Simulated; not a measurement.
# AlBBrH5Si: rigid scan of one bond length in Python

How does the energy of AlBBrH5Si change as one bond is stretched? A script is to give a rigid scan of one bond length; the system is AlBBrH5Si. SMILES: [SiH3][AlH][BH]Br.

Program: an electronic-structure code, driven from Python. Level of theory: PBE/def2-SVP. These are calculated values, not measurements.

### 1 The structure

Bond lengths: Si1–Al2 2.314 Å, Al2–B3 2.042 Å, B3–Br4 2.037 Å, Si1–H5 1.497 Å, Si1–H6 1.539 Å, Si1–H7 1.475 Å, Al2–H8 1.569 Å, B3–H9 1.218 Å. Angles: Si1–Al2–B3 119.6°, Si1–Al2–H8 120.2°, B3–Al2–H8 120.2°, Al2–Si1–H5 111.4°, Al2–Si1–H6 109.6°, Al2–Si1–H7 112.0°, H5–Si1–H6 106.4°, H5–Si1–H7 110.0°, H6–Si1–H7 107.2°, Al2–B3–Br4 121.2°, Al2–B3–H9 122.6°, Br4–B3–H9 116.1°.

Input file albbrh5si.xyz:

```xyz
9

Si   -0.45390    0.59710   -1.50560
Al   -0.11840   -0.98490    0.14890
B     0.67420   -0.41560    1.94310
Br    1.24330    1.51090    2.28100
H    -1.08640   -0.00800   -2.72060
H    -1.42880    1.67520   -0.99980
H     0.79880    1.28170   -1.87630
H    -0.44780   -2.49450   -0.12550
H     0.90750   -1.20810    2.83770
```

### 2 The code

File scan_albbrh5si.py:

```python
"""Potential curve of AlBBrH5Si along one bond."""

import dft as az
import numpy as np


def main() -> None:
    system = az.Crystal.molecule_from_extxyz("albbrh5si.xyz")

    symbols = [site.symbol for site in system.cartesian_sites]
    start = np.array([site.position_ang for site in system.cartesian_sites])
    axis = (start[2] - start[1]) / np.linalg.norm(start[2] - start[1])
    moving = [2, 3, 8]
    lengths, energies = [1.797, 1.879, 1.961, 2.042, 2.124, 2.206, 2.288, 2.41], []
    for length in lengths:
        xyz = start.copy()
        xyz[moving] += (length - np.linalg.norm(start[2] - start[1])) * axis
        point = az.Crystal.molecule()
        for symbol, place in zip(symbols, xyz):
            point = point.atom(symbol, place.tolist())
        model = (
            point.calculation()
            .basis(gaussian="def2-SVP")
            .functional("PBE")
            .accuracy("medium")
        )
        rep = model.run(threads=1).report
        energies.append(rep["free_energy_ev"])
        print(f"r = {length:6.3f} A  E = {energies[-1]:.5f} eV  <S^2> = {abs(rep['mean_field']['state']['spin_squared']):.3f}")

    # quartic fit about the minimum
    fit = np.polynomial.Polynomial.fit(lengths, np.array(energies) - min(energies), 4).convert()
    roots = [r.real for r in fit.deriv().roots() if abs(r.imag) < 1e-9 and fit.deriv(2)(r.real) > 0]
    r_e = min(roots, key=lambda r: abs(r - lengths[int(np.argmin(energies))]))
    print(f"minimum of the fit at {r_e:.4f} A, force constant {fit.deriv(2)(r_e):.2f} eV/A^2")


if __name__ == "__main__":
    main()
```

### 3 Launch

Started as:

```sh
$ python scan_albbrh5si.py
```

Output:

```text
r =  1.797 A  E = -85243.29706 eV  <S^2> = 0.000
r =  1.879 A  E = -85243.78112 eV  <S^2> = 0.000
r =  1.961 A  E = -85244.08889 eV  <S^2> = 0.000
r =  2.042 A  E = -85244.26232 eV  <S^2> = 0.000
r =  2.124 A  E = -85244.33874 eV  <S^2> = 0.000
r =  2.206 A  E = -85244.34085 eV  <S^2> = 0.000
r =  2.288 A  E = -85244.28814 eV  <S^2> = 0.000
r =  2.410 A  E = -85244.13921 eV  <S^2> = 0.000
minimum of the fit at 2.1665 A, force constant 9.21 eV/A^2
```

It took 20 s on 1 thread of Arm Neoverse V2, shared host; peak memory 0.21 GiB.

### 4 Run by run

The 8 runs, in the order started:

| run | distance (Å) | energy from run 6 (eV) | SCF cycles | CPU time (s) |
| --- | --- | --- | --- | --- |
| 1 | 1.80 | 1.0438 | 21 | 3.1 |
| 2 | 1.88 | 0.5597 | 17 | 2.6 |
| 3 | 1.96 | 0.2520 | 15 | 2.3 |
| 4 | 2.04 | 0.0785 | 15 | 2.3 |
| 5 | 2.12 | 0.0021 | 15 | 2.4 |
| 6 | 2.21 | 0.0000 | 15 | 2.3 |
| 7 | 2.29 | 0.0527 | 15 | 2.2 |
| 8 | 2.41 | 0.2016 | 17 | 2.4 |

### 5 Results

```
                        quantity     value
bond length at the fit's minimum  2.1665 Å
                   runs compared         8
                 range of energy  1.044 eV
      lowest point, distance (Å)      2.21
```

In words: The curve has its lowest point inside the range, at 2.21. The ends stand 1.04 and 0.202 eV above it. Reading the output:
- The rest of the molecule is held rigid at a force-field or estimated start geometry, and the basis set is modest; single-reference methods fail as a bond breaks.
- The orbitals are restricted, so S² is zero by construction.
